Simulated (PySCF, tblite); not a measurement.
**C₄H₁₂GaNO: geometry, infrared bands and NMR shifts**

Aim: predict the infrared bands and NMR shifts of C₄H₁₂GaNO (`C[O+]1CCC[NH][GaH2-]1`).

Programs: tblite 0.8.0 and PySCF 2.14.0, with density-fitted response routines of our own. Each step states its level of theory. These are calculated values for one molecule in the gas phase, unless marked as measured. Atoms are numbered from 0 throughout.

## 1. The starting structure

19 atoms, charge 0, multiplicity 1; geometry from: force field or distance geometry start.

Bonds of the start (Å): C0–O1 1.43, O1–C2 1.43, C2–C3 1.56, C3–C4 1.54, C4–N5 1.47, N5–Ga6 1.92, Ga6–O1 1.86, C0–H7 1.10, C0–H8 1.12, C0–H9 1.10, C2–H10 1.11, C2–H11 1.11, C3–H12 1.13, C3–H13 1.11, C4–H14 1.11, C4–H15 1.12, N5–H16 1.05, Ga6–H17 1.60, Ga6–H18 1.62.

## 2. Geometry optimisation with GFN2-xTB

What the job is given:

```
{"job": {"kind": "relax", "xc": "GFN2-xTB", "basis": "xTB"}, "charge": 0, "multiplicity": 1}
C      2.319300    -0.499700    -0.220100
O      0.963700    -0.266800    -0.626000
C      0.121900    -1.164700     0.098400
C     -1.370200    -0.962800    -0.299300
C     -1.958100     0.317800     0.320100
N     -1.405600     1.521500    -0.314800
Ga     0.510200     1.481700    -0.197800
H      2.630100    -1.526800    -0.477700
H      2.470800    -0.345400     0.875600
H      2.989200     0.180300    -0.772500
H      0.223200    -1.062500     1.199900
H      0.372600    -2.214400    -0.165100
H     -1.955800    -1.833200     0.107900
H     -1.471400    -0.958000    -1.400100
H     -3.059000     0.323200     0.149700
H     -1.789500     0.341200     1.425400
H     -1.724600     2.353400     0.240800
H      1.152400     2.487200    -1.265200
H      0.970900     1.837200     1.313300
```

Command:

```sh
OMP_NUM_THREADS=1 python probes_run.py task.json out
```

The driver reads the jobs from task.json and runs them one after another.

The log of the run:

```text
step      E/eV     max force
  0    -621.72136    2.683
  1    -621.93481    2.018
  2    -622.11833    0.893
  3    -622.16270    0.534
  4    -622.20973    0.430
  5    -622.23727    0.427
  6    -622.25971    0.413
  7    -622.27957    0.379
  8    -622.30089    0.314
  9    -622.31862    0.294
 10    -622.33256    0.284
 11    -622.34423    0.263
 12    -622.35497    0.241
 13    -622.36500    0.230
 14    -622.37394    0.209
 15    -622.38065    0.193
 16    -622.38543    0.169
 17    -622.38952    0.166
 18    -622.39338    0.152
 19    -622.39642    0.275
 20    -622.39911    0.173
 21    -622.40178    0.159
 22    -622.40569    0.131
 23    -622.40763    0.144
 24    -622.40967    0.099
 25    -622.41054    0.060
 26    -622.41136    0.074
 27    -622.41223    0.074
 28    -622.41311    0.072
 29    -622.41378    0.063
 30    -622.41441    0.062
 31    -622.41519    0.078
 32    -622.41611    0.091
 33    -622.41699    0.072
 34    -622.41772    0.062
 35    -622.41841    0.066
 36    -622.41924    0.077
 37    -622.42017    0.083
 38    -622.42097    0.062
 39    -622.42167    0.056
 40    -622.42234    0.061
 41    -622.42304    0.059
 42    -622.42389    0.071
 43    -622.42479    0.062
 44    -622.42567    0.062
 45    -622.42653    0.080
 46    -622.42747    0.076
 47    -622.42838    0.076
 48    -622.42904    0.058
 49    -622.42936    0.056
 50    -622.42969    0.046
 51    -622.43001    0.048
 52    -622.43054    0.049
 53    -622.43104    0.053
 54    -622.43150    0.043
 55    -622.43180    0.050
 56    -622.43219    0.048
 57    -622.43257    0.058
 58    -622.43306    0.058
 59    -622.43349    0.045
 60    -622.43382    0.032
 61    -622.43405    0.033
 62    -622.43425    0.030
 63    -622.43445    0.035
 64    -622.43464    0.039
 65    -622.43487    0.039
 66    -622.43520    0.034
 67    -622.43544    0.032
 68    -622.43569    0.033
 69    -622.43590    0.032
 70    -622.43616    0.038
 71    -622.43645    0.035
 72    -622.43674    0.033
 73    -622.43696    0.036
 74    -622.43714    0.032
 75    -622.43735    0.036
 76    -622.43767    0.042
 77    -622.43808    0.043
 78    -622.43850    0.046
 79    -622.43892    0.044
 80    -622.43942    0.043
 81    -622.44010    0.059
 82    -622.44097    0.073
 83    -622.44186    0.071
 84    -622.44260    0.057
 85    -622.44310    0.066
 86    -622.44361    0.063
 87    -622.44419    0.065
 88    -622.44531    0.067
 89    -622.44649    0.080
 90    -622.44828    0.099
 91    -622.45056    0.105
 92    -622.45200    0.138
 93    -622.45392    0.119
 94    -622.45633    0.105
 95    -622.45982    0.092
 96    -622.46185    0.081
 97    -622.46363    0.112
 98    -622.46507    0.100
 99    -622.46638    0.100
100    -622.46939    0.110
101    -622.47130    0.145
102    -622.47323    0.112
103    -622.47513    0.096
104    -622.47666    0.098
105    -622.47820    0.095
106    -622.47947    0.130
107    -622.48097    0.095
108    -622.48182    0.084
109    -622.48262    0.047
110    -622.48323    0.053
111    -622.48371    0.049
112    -622.48445    0.059
113    -622.48518    0.061
114    -622.48601    0.064
115    -622.48685    0.064
116    -622.48773    0.071
117    -622.48877    0.087
118    -622.49015    0.087
119    -622.49157    0.075
120    -622.49259    0.070
121    -622.49308    0.041
122    -622.49342    0.043
123    -622.49373    0.044
124    -622.49408    0.051
125    -622.49448    0.057
126    -622.49497    0.059
127    -622.49558    0.053
128    -622.49617    0.047
129    -622.49662    0.054
130    -622.49696    0.060
131    -622.49732    0.063
132    -622.49775    0.061
133    -622.49822    0.061
134    -622.49869    0.056
135    -622.49918    0.058
136    -622.49974    0.069
137    -622.50035    0.055
138    -622.50083    0.035
139    -622.50114    0.041
140    -622.50140    0.042
141    -622.50171    0.045
142    -622.50208    0.042
143    -622.50252    0.037
144    -622.50285    0.037
145    -622.50312    0.036
146    -622.50340    0.035
147    -622.50364    0.031
148    -622.50382    0.024
149    -622.50394    0.019
150    -622.50402    0.018
151    -622.50408    0.014
152    -622.50413    0.013
153    -622.50419    0.013
154    -622.50424    0.014
155    -622.50428    0.016
156    -622.50433    0.014
157    -622.50437    0.017
158    -622.50442    0.018
159    -622.50448    0.018
160    -622.50455    0.020
161    -622.50463    0.020
162    -622.50471    0.019
163    -622.50478    0.014
164    -622.50483    0.015
165    -622.50486    0.014
166    -622.50488    0.011
167    -622.50489    0.008
```

Hardware: 1 thread of Arm Neoverse N1, shared host.

The steps of the relaxation: (not every step is listed)

| step | energy from step 0 (eV) | largest force (eV/Å) |
| --- | --- | --- |
| 0 | 0.0000 | 2.6833 |
| 1 | -0.2134 | 2.0183 |
| 2 | -0.3970 | 0.8933 |
| 3 | -0.4413 | 0.5338 |
| 4 | -0.4884 | 0.4303 |
| 5 | -0.5159 | 0.4270 |
| 6 | -0.5384 | 0.4130 |
| 7 | -0.5582 | 0.3791 |
| 8 | -0.5795 | 0.3135 |
| 23 | -0.6863 | 0.1435 |
| 38 | -0.6996 | 0.0624 |
| 53 | -0.7097 | 0.0533 |
| 68 | -0.7143 | 0.0330 |
| 83 | -0.7205 | 0.0711 |
| 98 | -0.7437 | 0.0997 |
| 113 | -0.7638 | 0.0614 |
| 128 | -0.7748 | 0.0467 |
| 143 | -0.7812 | 0.0367 |
| 158 | -0.7831 | 0.0177 |
| 162 | -0.7834 | 0.0187 |
| 163 | -0.7834 | 0.0136 |
| 164 | -0.7835 | 0.0151 |
| 165 | -0.7835 | 0.0136 |
| 166 | -0.7835 | 0.0115 |
| 167 | -0.7835 | 0.0081 |

Distances of close pairs at the start and the end, largest changes first:

| bond | before (Å) | after (Å) | change (Å) |
| --- | --- | --- | --- |
| O1–Ga6 | 1.856 | 2.114 | +0.257 |
| N5–Ga6 | 1.920 | 1.839 | -0.081 |
| Ga6–H18 | 1.619 | 1.548 | -0.071 |
| Ga6–H17 | 1.601 | 1.556 | -0.045 |
| N5–H16 | 1.050 | 1.014 | -0.036 |
| C2–C3 | 1.557 | 1.523 | -0.034 |
| C3–H12 | 1.125 | 1.092 | -0.033 |
| C0–O1 | 1.434 | 1.411 | -0.023 |

The final coordinates are the input of the step that follows.

## 3. Vibrational analysis with GFN2-xTB

What the job is given:

```
{"job": {"kind": "ir", "xc": "GFN2-xTB", "basis": "xTB"}, "charge": 0, "multiplicity": 1}
C      2.355651    -0.553390     0.138949
O      1.025987    -0.202707    -0.178221
C      0.078785    -1.227184     0.097341
C     -1.291467    -0.808824    -0.419527
C     -1.959278     0.259261     0.443098
N     -1.153803     1.472258     0.461724
Ga     0.353202     1.766475    -0.549540
H      2.684021    -1.402878    -0.470833
H      2.454050    -0.807611     1.199253
H      2.970125     0.318733    -0.083964
H      0.043334    -1.415746     1.178790
H      0.407109    -2.147438    -0.409497
H     -1.932410    -1.691462    -0.467914
H     -1.160984    -0.404545    -1.428645
H     -2.965327     0.444871     0.035653
H     -2.089812    -0.132918     1.465342
H     -1.659950     2.214082     0.931619
H      0.390134     1.712774    -2.103878
H      1.440829     2.615500     0.152789
```

The log of the run:

```text
mode    cm-1     km/mol
  1      67.5      0.55
  2      87.8      2.20
  3     124.7      2.50
  4     167.6      8.48
  5     187.6     11.45
  6     231.9      2.23
  7     301.4      8.76
  8     313.3      4.11
  9     357.6      1.00
 10     375.9    137.38
 11     402.5     43.91
 12     448.7     39.96
 13     502.5     31.13
 14     554.3    125.72
 15     584.1    195.40
 16     750.8    340.41
 17     842.4     15.61
 18     912.4     16.04
 19     915.1      1.11
 20     974.6      9.27
 21    1051.8     24.76
 22    1098.9     66.14
 23    1106.8     32.29
 24    1131.3     19.15
 25    1133.1      5.18
 26    1150.4     10.47
 27    1187.9     17.63
 28    1205.6     56.27
 29    1241.1      6.05
 30    1263.1     43.87
 31    1331.9      3.56
 32    1349.0      6.48
 33    1369.7      2.24
 34    1399.9      2.86
 35    1432.9     10.41
 36    1454.2      6.62
 37    1472.2      4.87
 38    1480.2      1.89
 39    1504.8      4.02
 40    1668.4    525.22
 41    1714.5    306.73
 42    2812.0     89.50
 43    2855.4    110.27
 44    2866.2     53.61
 45    2899.0     34.70
 46    2928.3     30.59
 47    2940.2     36.98
 48    2945.6     32.51
 49    2977.8     43.96
 50    3006.7      6.20
 51    3372.3      8.87
```

Hardware: 1 thread of Arm Neoverse N1, shared host.

Which atoms move in the most intense modes:

| cm⁻¹ | km/mol | atoms |
| --- | --- | --- |
| 376 | 137.4 | H16 62 %, N5 14 % |
| 554 | 125.7 | H17 47 %, H18 24 %, N5 14 % |
| 584 | 195.4 | N5 38 %, H18 16 %, H17 12 % |
| 751 | 340.4 | H18 49 %, H17 48 % |
| 1668 | 525.2 | H17 96 % |
| 1714 | 306.7 | H18 96 % |
| 2812 | 89.5 | H15 61 %, H14 30 % |
| 2855 | 110.3 | H14 63 %, H15 33 % |

## 4. Shielding tensors: PBE0/pcSseg-1

Same as in step 3 but for these lines:

```diff
@@ -1,2 +1,2 @@
-{"job": {"kind": "ir", "xc": "GFN2-xTB", "basis": "xTB"}, "charge": 0, "multiplicity": 1}
+{"job": {"kind": "nmr", "xc": "PBE0", "basis": "pcSseg-1"}, "charge": 0, "multiplicity": 1}
 C      2.355651    -0.553390     0.138949
```

With the program's defaults for keys left out, this is: GIAO PBE0/pcSseg-1 NMR shielding, non-relativistic, gas phase.

The log of the run:

```text
coarse grid: 68104 points
cycle   1  E = -2213.5101041695  dE =  1.752e-01  |g| = 1.077e+00  |ddm| = 3.830e+00
cycle   2  E = -2213.3866839611  dE =  1.234e-01  |g| = 1.359e+00  |ddm| = 1.519e+00
cycle   3  E = -2213.6281400737  dE = -2.415e-01  |g| = 1.636e-01  |ddm| = 1.065e+00
cycle   4  E = -2213.6329868516  dE = -4.847e-03  |g| = 6.670e-02  |ddm| = 1.730e-01
cycle   5  E = -2213.6336281210  dE = -6.413e-04  |g| = 7.927e-03  |ddm| = 5.632e-02
cycle   6  E = -2213.6336387793  dE = -1.066e-05  |g| = 2.195e-03  |ddm| = 8.946e-03
cycle   7  E = -2213.6336397479  dE = -9.685e-07  |g| = 6.609e-04  |ddm| = 1.978e-03
final grid: 144792 points
cycle   8  E = -2213.6336101043  dE = -8.914e-08  |g| = 8.133e-04  |ddm| = 2.376e-03
cycle   9  E = -2213.6336099566  dE =  1.478e-07  |g| = 1.205e-03  |ddm| = 1.405e-03
cycle  10  E = -2213.6336102350  dE = -2.784e-07  |g| = 9.337e-05  |ddm| = 8.713e-04
cycle  11  E = -2213.6336102368  dE = -1.881e-09  |g| = 1.168e-05  |ddm| = 7.705e-05
cycle  12  E = -2213.6336102369  dE = -2.365e-11  |g| = 2.744e-06  |ddm| = 1.398e-05
converged SCF energy = -2213.6336102369

GIAO shielding tensors (ppm)
atom      isotropic    diamagn.    paramagn.     s11        s22        s33       span
  0 C      123.957     243.010    -119.054     89.700     97.110    185.060     95.359
  1 O      311.666     403.804     -92.139    258.527    335.003    341.467     82.940
  2 C      106.042     246.651    -140.609     71.793     95.002    151.331     79.538
  3 C      152.324     250.652     -98.329    142.783    155.056    159.132     16.349
  4 C      134.783     241.555    -106.772    122.199    131.799    150.350     28.151
  5 N      234.210     323.804     -89.594    183.948    224.678    294.003    110.055
  6 Ga    1423.151    2639.504   -1216.353   1330.360   1425.968   1513.125    182.764
  7 H       28.280      28.326      -0.047     24.258     25.518     35.064     10.806
  8 H       28.178      28.808      -0.630     24.211     25.379     34.946     10.735
  9 H       27.655      28.795      -1.140     22.842     25.928     34.195     11.353
 10 H       27.862      31.617      -3.756     24.117     26.831     32.636      8.519
 11 H       27.786      31.161      -3.375     22.964     27.570     32.823      9.859
 12 H       30.024      29.965       0.059     24.923     27.899     37.250     12.327
 13 H       29.109      31.603      -2.493     26.310     28.052     32.966      6.656
 14 H       27.780      28.133      -0.353     22.347     26.408     34.584     12.237
 15 H       28.185      29.548      -1.362     23.457     26.282     34.817     11.360
 16 H       31.807      31.769       0.038     21.805     29.654     43.962     22.157
 17 H       26.557      29.844      -3.288     20.317     22.051     37.302     16.986
 18 H       27.130      29.697      -2.567     20.811     22.403     38.177     17.366
```

Run time: 72 s. Hardware: 1 thread of Arm Neoverse N1, shared host; peak memory 1 GiB.

The references, computed at this level on geometries of the same kind, shield at (ppm): 1H TMS 31.72, 13C TMS 186.9, 15N NH3 267.7, 17O H2O 336.1. Their shielding less the atom's gives the shift. The references are single molecules in the gas phase, so shifts against H2O, NH3, PH3, H3PO4 or CFCl3 are not on the usual liquid scales and can be off by tens of ppm. Atoms listed in one row are averaged.

| atoms | environment | σ (ppm) | δ (ppm) |
| --- | --- | --- | --- |
| C2 | sp3 CH2 bonded to O | 106.0 | 80.9 |
| C0 | methyl carbon bonded to O | 124.0 | 63.0 |
| C4 | sp3 CH2 bonded to N | 134.8 | 52.1 |
| C3 | sp3 CH2 in a ring | 152.3 | 34.6 |
| H17, H18 | hydrogen on a Ga bonded to N, O, in a 6-membered ring | 26.84 | 4.87 |
| H10, H11 | hydrogen on an sp3 CH2 bonded to O | 27.82 | 3.89 |
| H14, H15 | hydrogen on an sp3 CH2 bonded to N | 27.98 | 3.73 |
| H7, H8, H9 | hydrogen on a methyl carbon bonded to O | 28.04 | 3.68 |
| H12, H13 | hydrogen on an sp3 CH2 in a ring | 29.57 | 2.15 |
| H16 | hydrogen on a nitrogen bonded to C, Ga, in a 6-membered ring | 31.81 | -0.09 |
| O1 | donor oxygen of a Lewis adduct | 311.7 | 24.4 |
| N5 | nitrogen bonded to C, Ga, H, in a 6-membered ring | 234.2 | 33.5 |
| Ga6 | Ga bonded to N, O, 2 H, in a 6-membered ring | 1423 | – |

The run also stored atomic charges by several schemes (e):

| atoms | Mulliken | IAO | Hirshfeld | ESP fit |
| --- | --- | --- | --- | --- |
| C0 | -0.01 | -0.20 | -0.02 | -0.34 |
| O1 | -0.64 | -0.31 | -0.06 | -0.12 |
| C2 | 0.09 | -0.05 | 0.02 | 0.01 |
| C3 | -0.33 | -0.26 | -0.07 | -0.15 |
| C4 | 0.05 | -0.13 | -0.03 | 0.16 |
| N5 | -0.80 | -0.68 | -0.31 | -0.84 |
| Ga6 | 0.71 | 0.51 | 0.33 | 0.71 |

Mayer bond orders: C0–O1 0.87, O1–C2 0.83, C2–C3 1.04, C3–C4 1.05, C4–N5 1.00, N5–Ga6 0.80, Ga6–O1 0.17.

Ring of atoms O1, C2, C3, C4, N5, Ga6: NICS(0) -3.2, NICS(1) -2.9, NICS(1)zz 2.3 ppm (means of both faces; NICS(1) differs between them: -4.7 and -1.1).

## 5. Summary of results

| quantity | value |
| --- | --- |
| strongest single infrared mode (GFN2-xTB) | 1668 cm⁻¹, 525 km/mol |
| zero-point energy (GFN2-xTB) | 95.0 kcal/mol |
| 13C shifts against TMS (PBE0/pcSseg-1) | 80.9, 63.0, 52.1, 34.6 ppm |
| 1H shifts against TMS (PBE0/pcSseg-1, means over atoms taken as alike) | 4.87, 3.89, 3.73, 3.68, 2.15, -0.09 ppm |
| 17O shifts against H2O (PBE0/pcSseg-1) | 24.4 ppm |
| 15N shifts against NH3 (PBE0/pcSseg-1) | 33.5 ppm |
| shieldings of Ga (PBE0/pcSseg-1) | Ga6 1423.2 ppm |

**Reading.** Over 167 steps the energy fell by 0.784 eV; of the close pairs, O1–Ga6 changed most, 1.856 to 2.114 Å. All 51 modes are real, so the xTB geometry is a minimum. The strongest single mode, at 1668 cm⁻¹, moves mainly H17. GFN2-xTB is a fitted tight-binding method: band positions and strengths are rough. Its intensities can rank the bands wrongly. At PBE0/pcSseg-1: The largest span, 183 ppm, is at Ga6, where the paramagnetic term is -1216 ppm. Spin-orbit coupling is left out, which matters for shieldings and couplings at and beside the heavy atoms.
